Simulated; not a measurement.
**GeIrRu3: a trial structure relaxed**

The task: take a trial cell of GeIrRu3 to zero force and stress.

Program: an electronic-structure code. Level of theory: DFT PBE, scalar-relativistic, plane waves, PAW. These are calculated values, not measurements.

**1. The structure to begin with**

It takes space group Pm-3m (No. 221, cubic). The conventional cell has a = 3.994 Å, b = 3.994 Å, c = 3.994 Å, α = 90.00°, β = 90.00°, γ = 90.00°. Ge (site symmetry m-3m) has 12 Ru at 2.82 Å in its first shell of neighbours. Ru (site symmetry 4/mmm) has 2 Ir at 2.00 Å in its first shell of neighbours. Ir (site symmetry m-3m) is surrounded by 6 Ru at 2.00 Å.

As a file:

```
CELL_PARAMETERS angstrom
3.99372 0.00000 0.00000
0.00000 3.99372 0.00000
0.00000 0.00000 3.99372
ATOMIC_POSITIONS crystal
Ge 0.50000 0.50000 0.50000
Ru 0.50000 0.00000 0.00000
Ru 0.00000 0.50000 0.00000
Ru 0.00000 0.00000 0.50000
Ir 0.00000 0.00000 0.00000
```

The cell is invented: species swapped into a database cell of Li3BrO (Pm-3m, No. 221), with Ru on the Li sites, Ge on the Br sites and Ir on the O sites. Its size is a rough estimate.

**2. Probe: one point on a coarse mesh**

Contents of input.yaml:

```yaml
crystal:
  lattice:
    - [3.99372195, 0.0, 0.0]
    - [0.0, 3.99372195, 0.0]
    - [0.0, 0.0, 3.99372195]
  atoms:
    - { symbol: Ge, position: [0.5, 0.5, 0.5] }
    - { symbol: Ru, position: [0.5, 0.0, 0.0] }
    - { symbol: Ru, position: [0.0, 0.5, 0.0] }
    - { symbol: Ru, position: [0.0, 0.0, 0.5] }
    - { symbol: Ir, position: [0.0, 0.0, 0.0] }
basis:
  ecutwfc: 420
kpoints:
  mp_grid: { grid: [4, 4, 4] }
hamiltonian:
  xc: pbe
scf:
  occupations: { method: gaussian, width: 0.1 }
  lower_state_search: "off"
output:
  forces: true
  stress: true
  eigenvalues: true
```

Run with:

```
dft run input.yaml --threads 1 --pin off --max-ram 2560MiB --backend cpu --events-out ev --progress --plain --runs-dir out
```

What it wrote, cut to the lines that bear on the results:

```text
[...]
SCF converged after 8 iterations
Free energy (F): -33842.991867 eV
[...]
E sigma→0 (E₀):  -33842.984419 eV
Entropy (-TS):   -0.014897 eV (-2.979 meV/atom)
Fermi energy:    25.046100 eV
[...]
--- Forces (eV/Å), atoms counted from 1 ---
  atom   1  Ge     0.00000000     0.00000000     0.00000000
  atom   2  Ru    -0.00000000    -0.00000000     0.00000000
  atom   3  Ru     0.00000000     0.00000000     0.00000000
  atom   4  Ru     0.00000000     0.00000000     0.00000000
  atom   5  Ir    -0.00000000    -0.00000000    -0.00000000
[...]
--- Stress (GPa, compression-positive) ---
      194.681191       0.000000       0.000000
        0.000000     194.681191       0.000000
        0.000000       0.000000     194.681191
  P = ⅓ Tr σ = 194.6812 GPa (1946.812 kbar)
--- Band table (eV; the first three rows and the last of 10) ---
[...]
```

Wall time 0.77 s (1 thread of AMD EPYC 9R45 (Zen 5), shared host); peak memory 0.4 GiB.

The probe gives pressure 194.7 GPa, largest force 0.00 eV/Å, gap on this mesh none (metal). A cheap, loose relaxation comes first.

**3. Coarse relaxation**

input.yaml: that of step 2 with these lines changed.

```diff
@@ -24 +24,6 @@
   eigenvalues: true
+relax:
+  adjacent_minimum: "off"
+  f_tol: 0.04
+  max_steps: 70
+  cell: { stress_tol: 0.4 }
```

Run with:

```
dft run input.yaml --threads 1 --pin off --max-ram 2560MiB --backend cpu --events-out ev --progress --plain --runs-dir out
```

What it wrote:

```text
Warning: RAYON_NUM_THREADS=1 ignored (pool sized by the plan → 1); use --threads N
Engine: dft, x86_64-unknown-linux-gnu
Pseudopotentials: kind: paw
Pseudopotential: Ge, paw, valence charge 14, recommended cutoff 420 eV (normal), Ge.paw
Pseudopotential: Ru, paw, valence charge 16, recommended cutoff 420 eV (normal), Ru.paw
Pseudopotential: Ir, paw, valence charge 17, recommended cutoff 420 eV (normal), Ir.paw
Functional definition: PBE
  parameter kappa = 0.804
  parameter beta = 0.06672455060314922
  exchange = pbe_x(kappa = kappa, mu = beta*pi^2/3)
  correlation = pbe_c(beta = beta)
Crystal: 5 atoms, lattice volume = 63.699 Å³
Basis set: ecut = 420 eV, 1237 PW (Γ), exchange–correlation on 54×54×54 points (8 copies of the dense FFT grid, shifted against one another)
Bands: 48, of which v1, the nominal top of the filled ones, is band 40 counted from 1 (39 counted from 0)
Symmetry: 48 space group operations
Space group: Pm-3m (ITA 221), of the structure as read, at distance tolerance 4.0e-5 Å
k-points: 10 of 64
Non-local potential: Ge, projectors of the file, l = 0: 2, l = 1: 2, l = 2: 3, l = 3: 1
Non-local potential: Ru, projectors of the file, l = 0: 3, l = 1: 2, l = 2: 2, l = 3: 1
Non-local potential: Ir, projectors of the file, l = 0: 3, l = 1: 2, l = 2: 2, l = 3: 1
PAW form: soft (Blöchl's): semilocal exchange-correlation on the pseudo side does not see the compensation charge
PAW one-centre angular grid: Ge, 590 points (default); XC on 64 Gauss nodes
PAW one-centre angular grid: Ru, 590 points (default); XC on 64 Gauss nodes
PAW one-centre angular grid: Ir, 590 points (default); XC on 64 Gauss nodes
Initial density: superposition of atomic densities (neutral atoms: chi_scale 0, normalization atom), corrected by the library's trained network
Initial wavefunctions: pseudopotential atomic-orbital guess
Functional: x = pbe(κ = 0.804, μ = 0.2195149727645171), c = pbe(β = 0.06672455060314922)
SCF iter   1: F=—  HF=-33843.183648 eV  |F-HF|=—  |Δ(HF+E_count)|=         —  Δρ=3.76e-2  dr2=1.15e0  ethr=1.77e-3  ⟨swp⟩=5.6  Hψ=1710  notcnv=0
preconditioner: auto → Resta (q_TF=auto, 2.828 Å⁻¹)  ε∞=7.6  [insulator: Δε(μ)=0.127 eV  Ē_g=12.440 eV  σ=0.100 eV  W_gap=0.54  n_scr=26 (ndim 8)  ℏωp=31.9 eV  f_vac=0.000  D(μ)=4.17/eV (n_scr^D=32)  ε∞_Penn≈7.6]
SCF iter   2: F=—  HF=-33843.050041 eV  |F-HF|=—  |Δ(HF+E_count)|=   1.34e-1  Δρ=1.73e-2  dr2=2.39e-1  ethr=1.46e-3  ⟨swp⟩=1.9  Hψ=603  notcnv=0  defer=7
preconditioner: auto → Kerker (q_TF=auto, 2.828 Å⁻¹)  [metal: Δε(μ)=0.024 eV  Ē_g=12.420 eV  σ=0.100 eV  W_gap=0.13  n_scr=26 (ndim 8)  ℏωp=31.9 eV  f_vac=0.000  D(μ)=3.39/eV (n_scr^D=26)]
SCF iter   3: F=—  HF=-33842.993012 eV  |F-HF|=—  |Δ(HF+E_count)|=   5.70e-2  Δρ=3.29e-3  dr2=5.84e-3  ethr=3.03e-4  ⟨swp⟩=2.0  Hψ=694  notcnv=0  defer=10
SCF iter   4: F=—  HF=-33842.992083 eV  |F-HF|=—  |Δ(HF+E_count)|=   9.30e-4  Δρ=7.36e-4  dr2=3.33e-4  ethr=7.39e-6  ⟨swp⟩=2.0  Hψ=665  notcnv=0  defer=13
SCF iter   5: F=—  HF=-33842.992001 eV  |F-HF|=—  |Δ(HF+E_count)|=   8.14e-5  Δρ=2.85e-4  dr2=4.33e-5  ethr=4.21e-7  ⟨swp⟩=2.0  Hψ=734  notcnv=0  defer=13
SCF iter   6: F=—  HF=-33842.991870 eV  |F-HF|=—  |Δ(HF+E_count)|=   1.31e-4  Δρ=1.37e-4  dr2=1.60e-5  ethr=5.47e-8  ⟨swp⟩=2.1  Hψ=728  notcnv=0  defer=13
SCF iter   7: F=—  HF=-33842.991867 eV  |F-HF|=—  |Δ(HF+E_count)|=   2.55e-6  Δρ=3.04e-5  dr2=9.68e-7  ethr=2.03e-8  ⟨swp⟩=2.4  Hψ=663  notcnv=0  defer=13
SCF iter   8: F=-33842.991867 eV  HF=-33842.991867 eV  |F-HF|=1.17e-8  |Δ(HF+E_count)|=   1.61e-7  Δρ=4.47e-6  dr2=1.93e-8  ethr=1.27e-10  ⟨swp⟩=8.7  Hψ=1945  notcnv=0
SCF 1 converged in 8 iterations: F = -33842.991867 eV  dr2 = 1.93e-8
relax step   1: F+E_penalty+E_count = -33842.99186725 eV  Δ(F+E_penalty+E_count) = +0.000e0 eV  max|allowed force component| = 1.182e-28 eV/Å  Δτ_max = 0.0000 Å  P = +194.681 GPa  Ω = 63.699 Å³  (8 SCF iters, dr2 threshold 1.00e-7 eV, accepted)
Crystal: 5 atoms, lattice volume = 73.477 Å³
Basis set: ecut = 420 eV, 1365 PW (Γ), exchange–correlation on 54×54×54 points (8 copies of the dense FFT grid, shifted against one another)
Initial density: handed on by an earlier stage of this run
Initial wavefunctions: those handed on with the density
iter 1 solved again at ethr=2.73e-4 eV; its pass at ethr=3.10e-3 eV (dr2=2.16e-1 eV) is discarded
SCF iter   1: F=—  HF=-33851.626337 eV  |F-HF|=—  |Δ(HF+E_count)|=         —  Δρ=1.51e-2  dr2=2.15e-1  ethr=2.73e-4  ⟨swp⟩=1.1  Hψ=2396  notcnv=0
preconditioner: auto → Kerker (q_TF=auto, 2.761 Å⁻¹)  [metal: Δε(μ)=0.011 eV  Ē_g=11.344 eV  σ=0.100 eV  W_gap=0.06  n_scr=26 (ndim 8)  ℏωp=29.7 eV  f_vac=0.000  D(μ)=5.27/eV (n_scr^D=56)]
SCF iter   2: F=—  HF=-33851.606579 eV  |F-HF|=—  |Δ(HF+E_count)|=   1.98e-2  Δρ=7.26e-3  dr2=6.04e-2  ethr=2.72e-4  ⟨swp⟩=1.0  Hψ=480  notcnv=0
SCF iter   3: F=—  HF=-33851.597276 eV  |F-HF|=—  |Δ(HF+E_count)|=   9.30e-3  Δρ=1.35e-3  dr2=1.63e-3  ethr=7.64e-5  ⟨swp⟩=2.0  Hψ=606  notcnv=0
SCF iter   4: F=—  HF=-33851.596985 eV  |F-HF|=—  |Δ(HF+E_count)|=   2.92e-4  Δρ=3.09e-4  dr2=5.88e-5  ethr=2.06e-6  ⟨swp⟩=2.1  Hψ=722  notcnv=0
SCF iter   5: F=—  HF=-33851.596513 eV  |F-HF|=—  |Δ(HF+E_count)|=   4.72e-4  Δρ=1.24e-4  dr2=1.19e-5  ethr=7.44e-8  ⟨swp⟩=2.0  Hψ=708  notcnv=0
SCF iter   6: F=—  HF=-33851.596508 eV  |F-HF|=—  |Δ(HF+E_count)|=   4.73e-6  Δρ=5.78e-5  dr2=2.83e-6  ethr=1.51e-8  ⟨swp⟩=2.0  Hψ=651  notcnv=0
SCF iter   7: F=-33851.596508 eV  HF=-33851.596508 eV  |F-HF|=1.05e-8  |Δ(HF+E_count)|=   1.14e-7  Δρ=1.49e-5  dr2=1.86e-7  ethr=6.33e-10  ⟨swp⟩=4.1  Hψ=1877  notcnv=0
SCF 2 converged in 7 iterations: F = -33851.596508 eV  dr2 = 1.86e-7
relax step   2: F+E_penalty+E_count = -33851.59650797 eV  Δ(F+E_penalty+E_count) = -8.605e0 eV  max|allowed force component| = 1.384e-29 eV/Å  Δτ_max = 0.0000 Å  P = +97.742 GPa  Ω = 73.477 Å³  energy of the carried Pulay correction = -8.551e-3 eV  (7 SCF iters, dr2 threshold 5.00e-7 eV, accepted)
Crystal: 5 atoms, lattice volume = 84.207 Å³
Basis set: ecut = 420 eV, 1647 PW (Γ), exchange–correlation on 54×54×54 points (8 copies of the dense FFT grid, shifted against one another)
iter 1 solved again at ethr=2.54e-4 eV; its pass at ethr=3.10e-3 eV (dr2=2.01e-1 eV) is discarded
SCF iter   1: F=—  HF=-33856.036651 eV  |F-HF|=—  |Δ(HF+E_count)|=         —  Δρ=1.32e-2  dr2=1.98e-1  ethr=2.54e-4  ⟨swp⟩=1.9  Hψ=2048  notcnv=0
preconditioner: auto → Kerker (q_TF=auto, 2.699 Å⁻¹)  [metal: Δε(μ)=0.015 eV  Ē_g=10.450 eV  σ=0.100 eV  W_gap=0.08  n_scr=26 (ndim 8)  ℏωp=27.7 eV  f_vac=0.000  D(μ)=4.45/eV (n_scr^D=32)]
SCF iter   2: F=—  HF=-33856.020551 eV  |F-HF|=—  |Δ(HF+E_count)|=   1.61e-2  Δρ=6.32e-3  dr2=5.27e-2  ethr=2.51e-4  ⟨swp⟩=1.0  Hψ=480  notcnv=0
SCF iter   3: F=—  HF=-33856.014383 eV  |F-HF|=—  |Δ(HF+E_count)|=   6.17e-3  Δρ=1.24e-3  dr2=1.09e-3  ethr=6.67e-5  ⟨swp⟩=2.0  Hψ=530  notcnv=0
SCF iter   4: F=—  HF=-33856.014288 eV  |F-HF|=—  |Δ(HF+E_count)|=   9.47e-5  Δρ=1.81e-4  dr2=3.04e-5  ethr=1.38e-6  ⟨swp⟩=2.3  Hψ=777  notcnv=0
SCF iter   5: F=—  HF=-33856.013410 eV  |F-HF|=—  |Δ(HF+E_count)|=   8.78e-4  Δρ=8.44e-5  dr2=7.10e-6  ethr=3.85e-8  ⟨swp⟩=2.1  Hψ=795  notcnv=0
SCF iter   6: F=—  HF=-33856.013407 eV  |F-HF|=—  |Δ(HF+E_count)|=   2.75e-6  Δρ=3.80e-5  dr2=1.23e-6  ethr=8.99e-9  ⟨swp⟩=2.0  Hψ=700  notcnv=0
SCF iter   7: F=-33856.013407 eV  HF=-33856.013407 eV  |F-HF|=2.43e-8  |Δ(HF+E_count)|=   4.16e-7  Δρ=1.23e-5  dr2=1.46e-7  ethr=6.33e-10  ⟨swp⟩=5.5  Hψ=1732  notcnv=0
SCF 3 converged in 7 iterations: F = -33856.013407 eV  dr2 = 1.46e-7
relax step   3: F+E_penalty+E_count = -33856.01340669 eV  Δ(F+E_penalty+E_count) = -4.417e0 eV  max|allowed force component| = 1.031e-29 eV/Å  Δτ_max = 0.0000 Å  P = +40.168 GPa  Ω = 84.207 Å³  energy of the carried Pulay correction = -1.665e-2 eV  (7 SCF iters, dr2 threshold 5.00e-7 eV, accepted)
[... 12 lines left out ...]
relax step   4: F+E_penalty+E_count = -33857.42789243 eV  Δ(F+E_penalty+E_count) = -1.414e0 eV  max|allowed force component| = 7.449e-29 eV/Å  Δτ_max = 0.0000 Å  P = +9.679 GPa  Ω = 93.728 Å³  energy of the carried Pulay correction = -2.292e-2 eV  (7 SCF iters, dr2 threshold 5.00e-7 eV, accepted)
[... 12 lines left out ...]
relax step   5: F+E_penalty+E_count = -33857.53883313 eV  Δ(F+E_penalty+E_count) = -1.109e-1 eV  max|allowed force component| = 3.658e-29 eV/Å  Δτ_max = 0.0000 Å  P = -1.450 GPa  Ω = 98.313 Å³  energy of the carried Pulay correction = -2.569e-2 eV  (6 SCF iters, dr2 threshold 5.00e-7 eV, accepted)
[... 12 lines left out ...]
relax step   6: F+E_penalty+E_count = -33857.54209147 eV  Δ(F+E_penalty+E_count) = -3.258e-3 eV  max|allowed force component| = 1.862e-29 eV/Å  Δτ_max = 0.0000 Å  P = -0.034 GPa  Ω = 97.690 Å³  energy of the carried Pulay correction = -2.533e-2 eV  (6 SCF iters, dr2 threshold 5.00e-7 eV, accepted)
[... 13 lines left out ...]
relax step   7: F+E_penalty+E_count = -33857.91423504 eV  Δ(F+E_penalty+E_count) = -3.721e-1 eV  max|allowed force component| = 1.663e-29 eV/Å  Δτ_max = 0.0000 Å  P = +6.638 GPa  Ω = 97.690 Å³  stress off target by 6.64e0 GPa  SCF on the basis re-selected at this cell (its energy is not comparable with the rows above)  (8 SCF iters)
[... 12 lines left out ...]
relax step   8: F+E_penalty+E_count = -33857.99127624 eV  Δ(F+E_penalty+E_count) = -7.704e-2 eV  max|allowed force component| = 1.304e-29 eV/Å  Δτ_max = 0.0000 Å  P = +1.989 GPa  Ω = 100.643 Å³  energy of the carried Pulay correction = -1.218e-3 eV  (6 SCF iters, dr2 threshold 5.00e-7 eV, accepted)
[... 12 lines left out ...]
relax step   9: F+E_penalty+E_count = -33857.99934650 eV  Δ(F+E_penalty+E_count) = -8.070e-3 eV  max|allowed force component| = 1.754e-29 eV/Å  Δτ_max = 0.0000 Å  P = +0.094 GPa  Ω = 102.011 Å³  energy of the carried Pulay correction = -1.924e-3 eV  (6 SCF iters, dr2 threshold 5.00e-7 eV, accepted)
iter 1 solved again at ethr=2.36e-7 eV; its pass at ethr=3.10e-3 eV (dr2=1.86e-4 eV) is discarded
SCF iter   1: F=—  HF=-33857.998630 eV  |F-HF|=—  |Δ(HF+E_count)|=         —  Δρ=5.46e-4  dr2=7.82e-6  ethr=2.36e-7  ⟨swp⟩=3.0  Hψ=2910  notcnv=0
preconditioner: auto → Resta (q_TF=auto, 2.614 Å⁻¹)  ε∞=8.1  [insulator: Δε(μ)=0.153 eV  Ē_g=9.456 eV  σ=0.100 eV  W_gap=0.55  n_scr=26 (ndim 8)  ℏωp=25.2 eV  f_vac=0.000  D(μ)=5.39/eV (n_scr^D=56)  ε∞_Penn≈8.1]
SCF iter   2: F=—  HF=-33858.000228 eV  |F-HF|=—  |Δ(HF+E_count)|=   1.60e-3  Δρ=2.77e-4  dr2=1.96e-6  ethr=9.90e-9  ⟨swp⟩=2.1  Hψ=633  notcnv=0
SCF iter   3: F=—  HF=-33858.000706 eV  |F-HF|=—  |Δ(HF+E_count)|=   4.78e-4  Δρ=1.42e-5  dr2=3.79e-8  ethr=2.48e-9  ⟨swp⟩=2.2  Hψ=688  notcnv=0
SCF iter   4: F=—  HF=-33858.000707 eV  |F-HF|=—  |Δ(HF+E_count)|=   9.49e-7  Δρ=2.58e-6  dr2=3.75e-9  ethr=4.80e-11  ⟨swp⟩=2.0  Hψ=703  notcnv=0
iter 5 did not close the SCF: its close was put off for the readings that it lacked (scf_convergence_deferred on its scf_iter line)
SCF iter   5: F=-33858.000707 eV  HF=-33858.000707 eV  |F-HF|=5.82e-11  |Δ(HF+E_count)|=   6.93e-9  Δρ=8.02e-7  dr2=5.19e-10  ethr=4.75e-12  ⟨swp⟩=2.1  Hψ=732  notcnv=0
SCF iter   6: F=-33858.000707 eV  HF=-33858.000707 eV  |F-HF|=4.37e-11  |Δ(HF+E_count)|=  1.02e-10  Δρ=3.49e-7  dr2=1.51e-10  ethr=1.00e-12  ⟨swp⟩=2.0  Hψ=1445  notcnv=0
SCF 10 converged in 6 iterations: F = -33858.000707 eV  dr2 = 1.51e-10
relax step  10: F+E_penalty+E_count = -33858.00070715 eV  Δ(F+E_penalty+E_count) = -1.361e-3 eV  max|allowed force component| = 1.139e-29 eV/Å  Δτ_max = 0.0000 Å  P = +0.051 GPa  Ω = 102.011 Å³  stress off target by 5.07e-2 GPa  SCF on the basis re-selected at this cell (its energy is not comparable with the rows above)  (6 SCF iters)
basis re-selected at this cell: Δ(F+E_penalty+E_count) = -1.361e-3 eV, ΔP = -0.043 GPa vs the last step (what re-selecting the basis moved, of the pressure what is left beyond the Pulay correction that the steps carried, after the strain that the cell walked since its last selection, with what the two solves' SCF thresholds leave and, on support functions, any second-order correction that the steps lacked; it is no measure of the basis error at this ecutwfc). This SCF's stress stands 5.07e-2 GPa from its target on what of the cell is left free (relax.cell.stress_tol is 4.00e-1 GPa) and its largest allowed force component is 1.14e-29 eV/Å (relax.f_tol is 4.00e-2 eV/Å): within both
SCF converged after 6 iterations
Free energy (F): -33858.000707 eV
Harris-Foulkes:  -33858.000707 eV  (|F-HF|=4.37e-11)
Internal energy: -33857.973745 eV  (E = F + TS)
E sigma→0 (E₀):  -33857.987226 eV
Entropy (-TS):   -0.026962 eV (-5.392 meV/atom)
Fermi energy:    13.840498 eV
--- Per-component energies (eV) ---
  E_band       = -961.819333
  E_kinetic    = 2271.293972
  E_local      = -9984.726677  (includes V_loc(G=0)·N_el)
  E_nonlocal   = 1530.381775
  E_hartree    = 3750.208954
  E_xc         = -905.549218
  E_vxc        = -1068.977407  (∫ρ·V_xc dr)
  E_paw        = -21626.952160  (= ΣΔE_a)
  E_vpaw       = -1210.209493  (= ΣTr[D̂ρ^β])
  E_aug_tail   = -0.000064  (compensation charges beyond the density's cutoff)
  E_ewald      = -8892.630326
  E_smearing   = -0.026962  (= −TS)
  E_closure    = 0.000000  (closes the sum)
  Σ components = -33858.000707   (vs F -33858.000707, Δ=0.00e0)
--- Forces (eV/Å), atoms counted from 1 ---
  atom   1  Ge     0.00000000     0.00000000     0.00000000
  atom   2  Ru     0.00000000     0.00000000    -0.00000000
  atom   3  Ru    -0.00000000    -0.00000000    -0.00000000
  atom   4  Ru    -0.00000000     0.00000000     0.00000000
  atom   5  Ir    -0.00000000    -0.00000000    -0.00000000
  max |Σ_I F_I| component: 1.05e-29 eV/Å
--- Stress (GPa, compression-positive) ---
        0.050735      -0.000000       0.000000
       -0.000000       0.050735      -0.000000
        0.000000      -0.000000       0.050735
  P = ⅓ Tr σ = 0.0507 GPa (0.507 kbar)
--- Band table (eV; the first three rows and the last of 10) ---
  k-point 0: bands = ["-79.7926", "-58.5636", "-58.5551", "-58.5551", "-36.8223", "-36.8223", "-36.8223", "-29.0142", "-29.0142", "-29.0142", "-28.3301", "-28.3301", "-28.3301", "-28.3230", "-28.3230", "-28.3230", "-10.9613", "-10.9613", "-10.9612", "-10.9612", "-10.9612", "5.0475", "6.9475", "6.9475", "7.2265", "7.5498", "7.5498", "7.5498", "11.5368", "11.5368", "13.0251", "13.0251", "13.0251", "13.2705", "13.2705", "13.2705", "13.3092", "13.7000", "13.7000", "13.7000", "14.1963", "15.1249", "15.1249", "15.1249", "15.8759", "15.8759", "18.4663", "18.4663"]
  k-point 1: bands = ["-79.7926", "-58.5631", "-58.5572", "-58.5551", "-36.8220", "-36.8220", "-36.7815", "-29.0899", "-29.0140", "-29.0140", "-28.3308", "-28.3300", "-28.3300", "-28.3247", "-28.3247", "-28.3233", "-10.9612", "-10.9611", "-10.9611", "-10.9611", "-10.9609", "5.3907", "6.9598", "6.9986", "7.5776", "7.8733", "7.8733", "8.0248", "10.8431", "11.8538", "12.1927", "12.1927", "12.3682", "12.8627", "12.8627", "12.9326", "13.7005", "13.9032", "14.2553", "14.6691", "14.6691", "14.8674", "14.8674", "15.0744", "15.1277", "15.8090", "17.7175", "18.4756"]
  k-point 2: bands = ["-79.7925", "-58.5610", "-58.5608", "-58.5551", "-36.8217", "-36.8217", "-36.7400", "-29.1662", "-29.0139", "-29.0139", "-28.3314", "-28.3296", "-28.3296", "-28.3265", "-28.3265", "-28.3235", "-10.9611", "-10.9611", "-10.9611", "-10.9611", "-10.9605", "5.8995", "6.7001", "6.9720", "7.6061", "8.2934", "8.2934", "9.5340", "10.8078", "11.6265", "11.6265", "11.6425", "12.3436", "12.3436", "12.3664", "12.8410", "13.2270", "13.3958", "13.7010", "13.9130", "14.5389", "14.5389", "15.1306", "15.7501", "16.0566", "16.0566", "17.5412", "17.5412"]
  k-point 9: bands = ["-79.7922", "-58.5610", "-58.5610", "-58.5610", "-36.7387", "-36.7387", "-36.7387", "-29.2191", "-29.1395", "-29.1395", "-28.3655", "-28.3655", "-28.3655", "-28.2945", "-28.2945", "-28.2945", "-10.9615", "-10.9615", "-10.9615", "-10.9602", "-10.9602", "6.2032", "9.4003", "9.4003", "9.4003", "10.0919", "10.0919", "10.0919", "10.1431", "10.1431", "10.9484", "11.9529", "11.9529", "11.9529", "12.0690", "12.0690", "12.0690", "13.0767", "13.0767", "13.0767", "13.1376", "13.4686", "13.4686", "13.8535", "13.8535", "13.8535", "16.3644", "16.3644"]
--- Relaxed structure (8 steps of the walk, 8 accepted, 2 SCFs on fresh bases) ---
  F+E_penalty+E_count = -33858.00070715 eV   max|allowed force component| = 1.139e-29 eV/Å   (the final SCF, on the basis selected at the relaxed cell)
  cell:  # Å, volume = 102.0107 Å³
    - [4.672492032504635, 9.221392697266594e-33, 1.8617322795743275e-33]
    - [2.988200679338321e-33, 4.672492032504635, 0.0]
    - [-1.9259299443872352e-34, 0.0, 4.672492032504635]
  atoms:
    - { symbol: Ge, position: [0.5, 0.5, 0.5] }
    - { symbol: Ru, position: [0.5, 3.1827798209533045e-34, 3.5364220232815544e-35] }
    - { symbol: Ru, position: [-7.940874906822577e-34, 0.5, 3.214929112072309e-36] }
    - { symbol: Ru, position: [-5.851170983973496e-34, -1.6396138471585046e-34, 0.5] }
    - { symbol: Ir, position: [1.1670192676826953e-33, 6.108365312946158e-35, 1.9289574672448477e-35] }
```

Run time: 8.3 s. Hardware: 1 thread of AMD EPYC 9R45 (Zen 5), shared host; peak memory 0.46 GiB.

The steps of the relaxation:

| step | energy from step 1 (eV/cell) | largest force component (eV/Å) | pressure (GPa) | volume (Å³) |
| --- | --- | --- | --- | --- |
| 1 | 0.0000 | 0.0000 | 194.68 | 63.70 |
| 2 | -8.6046 | 0.0000 | 97.74 | 73.48 |
| 3 | -13.0215 | 0.0000 | 40.17 | 84.21 |
| 4 | -14.4360 | 0.0000 | 9.68 | 93.73 |
| 5 | -14.5470 | 0.0000 | -1.45 | 98.31 |
| 6 | -14.5502 | 0.0000 | -0.03 | 97.69 |
| 7 | -14.9224 | 0.0000 | 6.64 | 97.69 |
| 8 | -14.9994 | 0.0000 | 1.99 | 100.64 |
| 9 | -15.0075 | 0.0000 | 0.09 | 102.01 |
| 10 | -15.0088 | 0.0000 | 0.05 | 102.01 |

Step 1 is the start. Steps 7, 10 each repeat the geometry before them on a plane-wave basis chosen anew, so the energy can jump there without any move.

|  | before | after | change |
| --- | --- | --- | --- |
| a (Å) | 3.994 | 4.672 | +17.0 % |
| b (Å) | 3.994 | 4.672 | +17.0 % |
| c (Å) | 3.994 | 4.672 | +17.0 % |
| volume (Å³/atom) | 12.74 | 20.40 | +60.1 % |
| shortest distance (Å) | 1.997 | 2.336 | +17.0 % |
| space group (0.01 Å) | Pm-3m | Pm-3m | same |

Forces and stress were held to the start's 48 operations: a distortion of lower symmetry was not tested.

[end of part 1 of 2]
